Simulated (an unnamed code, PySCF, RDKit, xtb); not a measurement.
**CH5GeNO: ranking a sample of isomers**

A sample of isomers of CH5GeNO is drawn. Aim: find which of them has the lowest free energy at 298.15 K, then its properties. The sample is small against all isomers, and the most stable one of this formula need not be in it. One structure proposed beforehand is put among the starts (marked given), to see whether the search confirms or beats it.

The funnel: GFN2-xTB relaxations, single points with a density functional, relaxations at PBE0-D4/def2-SVP, harmonic vibrations, and a last energy at a higher level. All values are calculated.

6 further runs of the same task are left out: 6 set aside as unsound or not needed.

### Step 1. Possible bonding patterns

Isomers were drawn by moving bonds and hydrogen atoms under normal valences; this is a sample, not all of them. O–O, O–halogen and N–halogen bonds and N–N–N chains are not drawn. That gives 12 candidates.

```csv
label,SMILES,spin
c158,O=C[NH][GeH3],singlet
c227,CO[NH][GeH],singlet
c241,OC[NH][GeH],singlet
c290,N[C@H](O)[GeH],singlet
c515,NO[CH2][GeH],singlet
c549,ON[CH2][GeH],singlet
c717,N[CH2][Ge][OH],singlet
c732,N=C[O][GeH3],singlet
c747,C[O][Ge][NH2],singlet
c818,[NH2][GeH2][CH]=O,singlet
c875,[NH2][Ge][CH2]O,singlet
c898,[CH3][Ge][O]N,singlet
```

Candidates are built by distance geometry, with a force field where one applies, in up to four conformers (letters a to d).

### Step 2. Cheap relaxation of all starts

All 51 starts are relaxed the same way. One of them, c716a (drawn by moving bonds of c158a, generation 2, embedded by distance geometry and UFF), in full:

The input, start.xyz:

```xyz
9
c716a
C     -0.114882     1.814253    -1.158171
Ge    -0.438041     0.835545     0.481813
N      0.424490     0.458224    -1.187376
O     -2.050806    -0.008661     0.516127
H     -1.756384    -0.960049     0.436712
H      0.567188     0.514850     1.598371
H     -0.938193     1.961505    -1.783361
H      0.671864     2.588424    -1.064897
H     -0.222313    -0.117797    -1.751021
```

The run is started by

```bash
$ xtb start.xyz --gfn 2 --opt
```

The log of the run, cut to the lines that bear on the results:

```text
* xtb version 6.7.1
[...]
          :  # basis functions                  27          :
[...]
          :  # electrons                        24          :
[...]
          :  Hamiltonian                  GFN2-xTB          :
[...]
          :  net charge                          0          :
          :  unpaired electrons                  0          :
[...]
   *** convergence criteria satisfied after 13 iterations ***
[...]
   *** GEOMETRY OPTIMIZATION CONVERGED AFTER 40 ITERATIONS ***
[...]
   *** convergence criteria satisfied after 3 iterations ***
[...]
         ::                     SUMMARY                     ::
         :::::::::::::::::::::::::::::::::::::::::::::::::::::
         :: total energy             -13.600612554485 Eh    ::
         :: gradient norm              0.000935110984 Eh/a0 ::
         :: HOMO-LUMO gap              1.439000433347 eV    ::
         ::.................................................::
         :: SCC energy               -13.723268392020 Eh    ::
         :: -> isotropic ES            0.028184620190 Eh    ::
         :: -> anisotropic ES          0.001637044689 Eh    ::
         :: -> anisotropic XC          0.011944855529 Eh    ::
         :: -> dispersion             -0.005056569257 Eh    ::
         :: repulsion energy           0.122655837536 Eh    ::
         :: add. restraining           0.000000000000 Eh    ::
         :: total charge               0.000000000000 e     ::
         :::::::::::::::::::::::::::::::::::::::::::::::::::::
[...]
        12        2.0000           -0.3433829              -9.3439 (HOMO)
        13                         -0.2905006              -7.9049 (LUMO)
[...]
     #   Z          covCN         q      C6AA      α(0)
     1   6          2.760     0.053    26.795     8.477
     2  32          1.952     0.310   247.642    32.853
     3   7          2.163    -0.193    25.730     7.527
     4   8          1.583    -0.528    23.559     6.550
     5   1          0.807     0.287     0.761     1.370
     6   1          0.781    -0.255    16.400     6.372
     7   1          0.924     0.055     2.259     2.351
     8   1          0.925     0.081     1.970     2.195
     9   1          0.860     0.191     1.155     1.683
[...]
     #   Z sym  total        # sym  WBO       # sym  WBO       # sym  WBO
 ---------------------------------------------------------------------------
     1   6      3.945 --     3      2.010     8      0.962     7      0.954
     2  32      2.495 --     4      1.207     6      0.914     3      0.325
     3   7      3.309 --     1      2.010     9      0.935     2      0.325
     4   8      2.135 --     2      1.207     5      0.890
     5   1      0.918 --     4      0.890
     6   1      0.935 --     2      0.914
     7   1      0.997 --     1      0.954
     8   1      0.993 --     1      0.962
     9   1      0.964 --     3      0.935
 ---------------------------------------------------------------------------
[...]
molecular dipole:
                 x           y           z       tot (Debye)
 q only:        0.353       0.714      -1.096
   full:        0.103       0.545      -1.464       3.979
molecular quadrupole (traceless):
[...]
          | TOTAL ENERGY              -13.600612554485 Eh   |
          | GRADIENT NORM               0.000935110984 Eh/α |
          | HOMO-LUMO GAP               1.439000433347 eV   |
           -------------------------------------------------
[...]
```

### Step 3. Distinct minima at GFN2-xTB

51 of the 51 relaxations converged; 7 ended on a minimum already found. 44 distinct structures remain, the lowest 22 here:

```csv
label,start,SMILES after,spin,energy (kcal/mol),note
c747a,given,C[O][Ge][NH2],singlet,0.0,
c747c,drawn,C[O][Ge][NH2],singlet,1.2,
c717a,drawn,N[CH2][Ge][OH],singlet,21.7,
c961a,drawn,NC[O][GeH],singlet,22.0,
c717b,drawn,N[CH2][Ge][OH],singlet,24.0,
c717c,drawn,N[CH2][Ge][OH],singlet,25.1,
c241b,drawn,OC[NH][GeH],singlet,29.0,
c241c,drawn,OC[NH][GeH],singlet,30.0,
c241a,drawn,OC[NH][GeH],singlet,31.0,
c158a,drawn,O=C[NH][GeH3],singlet,31.3,
c732a,drawn,N=C[O][GeH3],singlet,34.3,
c255b,drawn,[GeH2].[NH2][CH][O] ‡,singlet,34.4,loosely bound
c875c,drawn,[NH2][Ge][CH2]O,singlet,36.7,
c716a,drawn,[CH2][NH].[OH][GeH] ‡,singlet,36.8,loosely bound
c875b,drawn,[NH2][Ge][CH2]O,singlet,36.9,
c875d,drawn,[NH2][Ge][CH2]O,singlet,38.4,
c953b,drawn,[OH][CH][NH][GeH2] ‡,singlet,42.9,bonds changed
c434a,drawn,[CH2]1[NH][GeH2][O]1 ‡,singlet,43.9,
c740a,drawn,C=[N][GeH2][OH],singlet,44.3,
c373b,drawn,OC=[N][GeH3],singlet,45.2,
c373a,drawn,OC=[N][GeH3],singlet,45.9,
c998a,drawn,CN[O][GeH],singlet,46.9,
```

‡ marks the bonded skeleton alone, with all bonds drawn single: no Lewis structure was assigned that passes a check against the bond lengths.

### Step 4. Screening with a density functional

A choice of the minima (the low ones first, few conformers of a pattern, up to a cap) and the lowest that fell apart get a single point at r2SCAN-D4/def2-SVP on the tight-binding geometry, and one at HF/STO-3G for comparison. The lowest singlets are also tried as triplets at the same geometry (label ending in t). Within 30 kcal/mol but not screened, among others: c717c. The first, c747a:

The input, input.yaml:

```yaml
crystal:
  periodic: [false, false, false]
  atoms:
    - {symbol: C, position_ang: [0.220833, 0.854306, -1.164428]}
    - {symbol: Ge, position_ang: [1.203157, -1.210419, 0.743361]}
    - {symbol: "N", position_ang: [-0.455774, -1.017587, 1.491474]}
    - {symbol: O, position_ang: [1.128837, -0.045631, -0.593587]}
    - {symbol: H, position_ang: [0.257697, 0.751340, -2.252341]}
    - {symbol: H, position_ang: [-0.804346, 0.671110, -0.830274]}
    - {symbol: H, position_ang: [0.497458, 1.878203, -0.898396]}
    - {symbol: H, position_ang: [-1.183989, -0.381164, 1.199895]}
    - {symbol: H, position_ang: [-0.775373, -1.546457, 2.287196]}
basis:
  gaussian: {orbitals: def2-SVP}
hamiltonian: {xc: {name: r2SCAN}, dispersion: d4}
output: {orbitals: {seedname: orbitals}}
magnetization: {spin_polarized: false, initial_magnetization: 0}
scf: {lower_state_search: "off"}
```

The run is started by

```bash
$ dft run input.yaml --threads 2 --pin off --max-ram 5220MiB --events-out events.jsonl --progress --plain --runs-dir runs
```

The log of the run, cut to the lines that bear on the results:

```text
Warning: RAYON_NUM_THREADS=2 ignored (pool sized by the plan → 2); use --threads N
Functional definition: r2SCAN
  name "r2SCAN"
[...]
1114 factors; their error is unknown
[...]
mean field -61160.92819101 eV, -2247.6226546537 hartree, gradient 7.1e-6 eV, S^2 0.000000; 0 other end points of the search recorded, 0 dependent functions left out
reference -61160.92820081 eV, -2247.6226550135 hartree; 29, 29 occupied and 70, 70 virtual orbitals, 1114 factors
Total energy: -61160.96852781 eV, -2247.6241370036 hartree
Checks for a lower state left out: stability, starts, cluster_reference, orbital_swaps, neighbouring_geometries, increment
```

It took 2.1 s on 2 threads of Arm Neoverse V2, shared host.

Relative energies in kcal/mol, each column from its lowest structure that stays in one piece:

```csv
label,SMILES,spin,GFN2-xTB,HF/STO-3G,r2SCAN-D4/def2-SVP
c747c,C[O][Ge][NH2],singlet,1.2,0.0,0.0
c747a,C[O][Ge][NH2],singlet,0.0,4.6,2.1
c717a,N[CH2][Ge][OH],singlet,21.7,29.1,18.4
c717b,N[CH2][Ge][OH],singlet,24.0,36.4,25.0
c241c,OC[NH][GeH],singlet,30.0,32.6,27.0
c961a,NC[O][GeH],singlet,22.0,49.1,33.9
c241b,OC[NH][GeH],singlet,29.0,41.1,35.0
c717at,N[CH2][Ge][OH],triplet,–,–,70.4
c747ct,C[O][Ge][NH2],triplet,–,–,79.2
```

Measured from c747c, GFN2-xTB misplaces c961a by 13 kcal/mol against r2SCAN-D4/def2-SVP, so minima dropped on its energies alone could hide the lowest isomer.

### Step 5. Relaxing the best candidates

3 candidates are relaxed at PBE0-D4/def2-SVP (chosen among the lowest in one piece). The first, c747a:

The input, input.yaml:

```yaml
basis:
  gaussian: {orbitals: def2-SVP}
crystal:
  periodic: [false, false, false]
  atoms:
    - {symbol: C, position_ang: [0.220833, 0.854306, -1.164428]}
    - {symbol: Ge, position_ang: [1.203157, -1.210419, 0.743361]}
    - {symbol: N, position_ang: [-0.455774, -1.017587, 1.491474]}
    - {symbol: O, position_ang: [1.128837, -0.045631, -0.593587]}
    - {symbol: H, position_ang: [0.257697, 0.751340, -2.252341]}
    - {symbol: H, position_ang: [-0.804346, 0.671110, -0.830274]}
    - {symbol: H, position_ang: [0.497458, 1.878203, -0.898396]}
    - {symbol: H, position_ang: [-1.183989, -0.381164, 1.199895]}
    - {symbol: H, position_ang: [-0.775373, -1.546457, 2.287196]}
relax: {f_tol: 0.003}
scf: {lower_state_search: off}
hamiltonian: {xc: pbe0, dispersion: d4}
```

The run is started by

```bash
$ dft run input.yaml --threads 2 --pin off --max-ram 5220MiB --events-out events.jsonl --progress --plain --runs-dir runs
```

The log of the run, cut to the lines that bear on the results:

```text
Warning: RAYON_NUM_THREADS=2 ignored (pool sized by the plan → 2); use --threads N
[...]
Functional definition: PBE0
  name "PBE0"
[...]
1075 factors; integrals over basis functions are off by at most 3.2e-4 eV
[...]
mean field -61151.30157251 eV, -2247.2688829487 hartree, gradient 2.7e-6 eV, S^2 0.000000; 0 other end points of the search recorded, 0 dependent functions left out
[...]
reference -61151.30159813 eV, -2247.2688838903 hartree; 29, 29 occupied and 70, 70 virtual orbitals, 1075 factors
relax step   1: F+E_penalty+E_count = -61151.44331146 eV  Δ(F+E_penalty+E_count) = +0.000e0 eV  max|allowed force component| = 6.460e-1 eV/Å  Δτ_max = 0.0000 Å  (15 SCF iters, accepted)
[...]
relax step   5: F+E_penalty+E_count = -61151.50803858 eV  Δ(F+E_penalty+E_count) = -6.501e-3 eV  max|allowed force component| = 2.180e-1 eV/Å  Δτ_max = 0.1333 Å  (19 SCF iters, accepted)
[...]
Atom 0 at     0.174338     0.696629    -1.108842 Å, force     0.001373    -0.000291    -0.001260 eV/Å
Atom 1 at     1.171392    -1.336308     0.648966 Å, force    -0.001343     0.000937     0.000046 eV/Å
Atom 2 at    -0.380794    -0.793549     1.443976 Å, force     0.001188     0.000324    -0.001779 eV/Å
Atom 3 at     1.141096    -0.250807    -0.782121 Å, force     0.000048     0.000211    -0.000363 eV/Å
Atom 4 at     0.454748     1.192356    -2.053124 Å, force    -0.000280    -0.000118     0.000553 eV/Å
Atom 5 at    -0.828171     0.248665    -1.256772 Å, force    -0.000273    -0.000431     0.000306 eV/Å
Atom 6 at     0.074924     1.486841    -0.338611 Å, force     0.000221     0.000176     0.000640 eV/Å
Atom 7 at    -1.023698    -0.079549     1.115769 Å, force    -0.000427    -0.001008     0.001144 eV/Å
Atom 8 at    -0.695336    -1.210578     2.313659 Å, force    -0.000508     0.000201     0.000713 eV/Å
Dipole moment:    -0.452855     0.139995     0.256334 e Å
Checks for a lower state left out: stability, starts, cluster_reference, orbital_swaps, neighbouring_geometries, increment
```

It took 31 s on 2 threads of Arm Neoverse V2, shared host.

Energy change by step (eV): 0.0000, -0.0338, -0.0510, -0.0582, -0.0647, -0.0678, -0.0733, -0.0776, -0.0816, -0.0749, -0.0823, -0.0829, -0.0836, -0.0838, -0.0839, -0.0839, -0.0839.

After the run. Bond lengths: Ge2–N3 1.826 Å, C1–O4 1.392 Å, Ge2–O4 1.796 Å, C1–H5 1.103 Å, C1–H6 1.108 Å, C1–H7 1.108 Å, N3–H8 1.015 Å, N3–H9 1.014 Å. Some angles: N3–Ge2–O4 98.8°, C1–O4–Ge2 127.6°, Ge2–N3–H8 127.3°, Ge2–N3–H9 121.0°, O4–C1–H5 109.3°, O4–C1–H6 112.6°, O4–C1–H7 112.6°, H8–N3–H9 111.7°, H5–C1–H6 107.3°, H5–C1–H7 107.3°.

### Step 6. The relaxed candidates

```csv
label,spin,r2SCAN-D4/def2-SVP (kcal/mol),"PBE0-D4/def2-SVP, relaxed (kcal/mol)",time
c747c,singlet,0.0,0.0,13 s
c747a,singlet,2.1,0.9,31 s
c717a,singlet,18.4,14.6,22 s
```

c747c: Bond lengths: Ge2–N3 1.810 Å, C1–O4 1.395 Å, Ge2–O4 1.802 Å, C1–H5 1.105 Å, C1–H6 1.105 Å, C1–H7 1.109 Å, N3–H8 1.016 Å, N3–H9 1.013 Å. Some angles: N3–Ge2–O4 93.0°, C1–O4–Ge2 122.6°, Ge2–N3–H8 122.3°, Ge2–N3–H9 124.1°, O4–C1–H5 110.6°, O4–C1–H6 110.6°, O4–C1–H7 113.4°, H8–N3–H9 113.6°, H5–C1–H6 107.4°, H5–C1–H7 107.3°.

c747a: Bond lengths: Ge2–N3 1.826 Å, C1–O4 1.392 Å, Ge2–O4 1.796 Å, C1–H5 1.103 Å, C1–H6 1.108 Å, C1–H7 1.108 Å, N3–H8 1.015 Å, N3–H9 1.014 Å. Some angles: N3–Ge2–O4 98.8°, C1–O4–Ge2 127.6°, Ge2–N3–H8 127.3°, Ge2–N3–H9 121.0°, O4–C1–H5 109.3°, O4–C1–H6 112.6°, O4–C1–H7 112.6°, H8–N3–H9 111.7°, H5–C1–H6 107.3°, H5–C1–H7 107.3°.

c717a: Bond lengths: C1–Ge2 2.057 Å, C1–N3 1.458 Å, Ge2–O4 1.770 Å, N3–H5 1.018 Å, N3–H6 1.018 Å, C1–H7 1.107 Å, C1–H8 1.106 Å, O4–H9 0.993 Å. Some angles: C1–Ge2–O4 91.8°, Ge2–C1–N3 109.7°, Ge2–C1–H7 113.1°, Ge2–C1–H8 103.4°, N3–C1–H7 115.1°, N3–C1–H8 109.2°, C1–N3–H5 111.1°, C1–N3–H6 112.9°, Ge2–O4–H9 105.1°, H7–C1–H8 105.6°.

### Step 7. Vibrations and thermal terms

The lowest few in one piece go on as finalists. Harmonic vibrations at PBE0-D4/def2-SVP test each finalist and give the zero-point energy and the thermal terms. The first, c747a:

The input, input.yaml:

```yaml
crystal:
  periodic: [false, false, false]
  atoms:
    - {symbol: C, position_ang: [0.174338, 0.696629, -1.108842]}
    - {symbol: Ge, position_ang: [1.171392, -1.336308, 0.648966]}
    - {symbol: N, position_ang: [-0.380794, -0.793549, 1.443976]}
    - {symbol: O, position_ang: [1.141096, -0.250807, -0.782121]}
    - {symbol: H, position_ang: [0.454748, 1.192356, -2.053124]}
    - {symbol: H, position_ang: [-0.828171, 0.248665, -1.256772]}
    - {symbol: H, position_ang: [0.074924, 1.486841, -0.338611]}
    - {symbol: H, position_ang: [-1.023698, -0.079549, 1.115769]}
    - {symbol: H, position_ang: [-0.695336, -1.210578, 2.313659]}
basis:
  gaussian: {orbitals: def2-SVP}
phonons: {}
scf: {lower_state_search: "off"}
hamiltonian: {xc: {name: PBE0}, dispersion: d4}
```

The run is started by

```bash
$ dft run input.yaml --threads 2 --pin off --max-ram 5220MiB --events-out events.jsonl --progress --plain --runs-dir runs
```

The log of the run, cut to the lines that bear on the results:

```text
Warning: RAYON_NUM_THREADS=2 ignored (pool sized by the plan → 2); use --threads N
[... 2 set-up lines as earlier in the session ...]
[...]
1074 factors; integrals over basis functions are off by at most 3.1e-4 eV
[...]
mean field -61151.38039183 eV, -2247.2717795054 hartree, gradient 2.6e-6 eV, S^2 0.000000; 0 other end points of the search recorded, 0 dependent functions left out
[...]
reference -61151.38041636 eV, -2247.2717804069 hartree; 29, 29 occupied and 70, 70 virtual orbitals, 1074 factors
[...]
1074 factors; integrals over basis functions are off by at most 3.1e-4 eV
mean field -61151.38022868 eV, -2247.2717735098 hartree, gradient 2.2e-6 eV, S^2 0.000000; 0 other end points of the search recorded, 0 dependent functions left out
[...]
reference -61151.38025320 eV, -2247.2717744108 hartree; 29, 29 occupied and 70, 70 virtual orbitals, 1074 factors
[...]
Atom 2 at    -0.380794    -0.793549     1.443976 Å, force     0.000994     0.000094    -0.001438 eV/Å
Atom 3 at     1.141096    -0.250807    -0.782121 Å, force    -0.000104     0.000077    -0.000282 eV/Å
Atom 4 at     0.454748     1.192356    -2.053124 Å, force    -0.000296    -0.000130     0.000541 eV/Å
Atom 5 at    -0.828171     0.248665    -1.256772 Å, force    -0.000296    -0.000309     0.000092 eV/Å
Atom 6 at     0.074924     1.486841    -0.338611 Å, force     0.000238     0.000169     0.000651 eV/Å
Atom 7 at    -1.023698    -0.079549     1.115769 Å, force    -0.000279    -0.000987     0.001085 eV/Å
Atom 8 at    -0.695336    -1.210578     2.313659 Å, force    -0.000517     0.000205     0.000723 eV/Å
Dipole moment:    -0.452849     0.140001     0.256320 e Å
Vibrations: 117.13 164.25 200.28 310.67 404.57 472.15 594.24 684.02 709.61 1154.13 1172.39 1197.91 1463.59 1473.42 1473.62 1522.57 2986.69 3056.27 3108.84 3588.91 3704.94 cm⁻¹, zero-point energy 1.832498 eV
Checks for a lower state left out: stability, starts, cluster_reference, orbital_swaps, neighbouring_geometries, increment
```

Wall time 82 s (2 threads of Arm Neoverse V2, shared host).

### Step 8. Zero-point energy and free-energy terms

At 298.15 K and 1 atm, ideal gas, rigid rotor and harmonic oscillator:

```csv
label,SMILES,spin,point group,lowest mode (cm⁻¹),zero-point (kcal/mol),G − E (kcal/mol)
c747c,C[O][Ge][NH2],singlet,Cs,114,42.2,23.2
c747a,C[O][Ge][NH2],singlet,Cs,117,42.3,23.4
c717a,N[CH2][Ge][OH],singlet,C1,144,43.3,24.6
```

Chiral structures get −RT ln 2 for their mirror image.

### Step 9. The final energy

Single points at CCSD(T)/def2-SVP + MP2/def2-TZVPP - MP2/def2-SVP on the refined geometries decide the order.

c747c, CCSD(T)/def2-SVP:

The input, input.yaml:

```yaml
crystal:
  periodic: [false, false, false]
  atoms:
    - {symbol: C, position_ang: [-1.842117, 1.789111, -0.519748]}
    - {symbol: Ge, position_ang: [0.184442, 0.068587, -1.431898]}
    - {symbol: "N", position_ang: [1.416037, -0.495138, -0.231451]}
    - {symbol: O, position_ang: [-0.702350, 1.048330, -0.206490]}
    - {symbol: H, position_ang: [-2.703126, 1.451972, 0.085192]}
    - {symbol: H, position_ang: [-1.682597, 2.859817, -0.298286]}
    - {symbol: H, position_ang: [-2.137161, 1.712654, -1.585636]}
    - {symbol: H, position_ang: [1.393197, -0.210769, 0.743786]}
    - {symbol: H, position_ang: [2.185453, -1.114465, -0.456089]}
basis:
  gaussian:
    orbitals: def2-SVP
correlation:
  method: ccsd_t
  frozen_orbitals: {"N": 1, C: 1, Ge: 9, H: 0, O: 1}
```

The run is started by

```bash
$ dft run input.yaml --threads 2 --pin off --max-ram 5220MiB --events-out events.jsonl --progress --plain --runs-dir runs
```

The log of the run, cut to the lines that bear on the results:

```text
Warning: RAYON_NUM_THREADS=2 ignored (pool sized by the plan → 2); use --threads N
Functional definition: HF
  name "HF"
[...]
992 factors; integrals over basis functions are off by at most 1.2e-3 eV
[...]
mean field -61091.89444396 eV, -2245.0857112420 hartree, gradient 8.8e-6 eV, S^2 0.000000; 0 other end points of the search recorded, 0 dependent functions left out
12 core orbitals not correlated: weight in the atoms' cores, before any rotation towards them, 1.000 or more for the frozen orbitals, at most 0.000 for the correlated occupied ones
reference -61091.89444396 eV, -2245.0857112420 hartree; 17, 17 occupied and 70, 70 virtual orbitals, 992 factors
second order -19.42368027 eV of doubles, -0.00000000 eV of singles
cycle   1  -19.44638113 eV  change   -2.3e-2 eV  update   1.2e-1
[...]
cycle   9  -20.15120630 eV  change   -4.9e-6 eV  update   3.2e-5
perturbative correction -0.58781265 eV, -0.0216017166 hartree
Total energy: -61112.63346291 eV, -2245.8478561313 hartree
```

Wall time 7.8 s (2 threads of Arm Neoverse V2, shared host).

### Step 10. c747c at MP2/def2-TZVPP

Edit input.yaml of step 9 so:

```diff
@@ -14,5 +14,5 @@
   gaussian:
-    orbitals: def2-SVP
+    orbitals: def2-TZVPP
 correlation:
-  method: ccsd_t
+  method: mp2
   frozen_orbitals: {"N": 1, C: 1, Ge: 9, H: 0, O: 1}
```

The run is started by

```bash
$ dft run input.yaml --threads 2 --pin off --max-ram 5220MiB --events-out events.jsonl --progress --plain --runs-dir runs
```

The log of the run:

```text
Warning: RAYON_NUM_THREADS=2 ignored (pool sized by the plan → 2); use --threads N
[... 2 set-up lines as earlier in the session ...]
  exchange = exact_x
  correlation = 0
1291 factors; integrals over basis functions are off by at most 1.2e-3 eV
mean field evaluation 1: about -61099.8932 eV, gradient 4.7e1 eV
mean field evaluation 2: about -61100.0699 eV, gradient 4.8e1 eV
mean field evaluation 4: about -61104.7121 eV, gradient 4.2e0 eV
mean field evaluation 8: about -61104.7835 eV, gradient 3.6e-1 eV
mean field evaluation 16: about -61104.7841 eV, gradient 9.5e-7 eV
mean field -61104.78414121 eV, -2245.5593988793 hartree, gradient 9.5e-7 eV, S^2 0.000000; 0 other end points of the search recorded, 0 dependent functions left out
12 core orbitals not correlated: weight in the atoms' cores, before any rotation towards them, 1.000 or more for the frozen orbitals, at most 0.000 for the correlated occupied ones
reference -61104.78414121 eV, -2245.5593988793 hartree; 17, 17 occupied and 182, 182 virtual orbitals, 1291 factors
second order -23.49497630 eV of doubles, -0.00000000 eV of singles
Total energy: -61128.27911751 eV, -2246.4228233329 hartree
```

Wall time 4.2 s (2 threads of Arm Neoverse V2, shared host).

(Continued in part 2 of 2.)
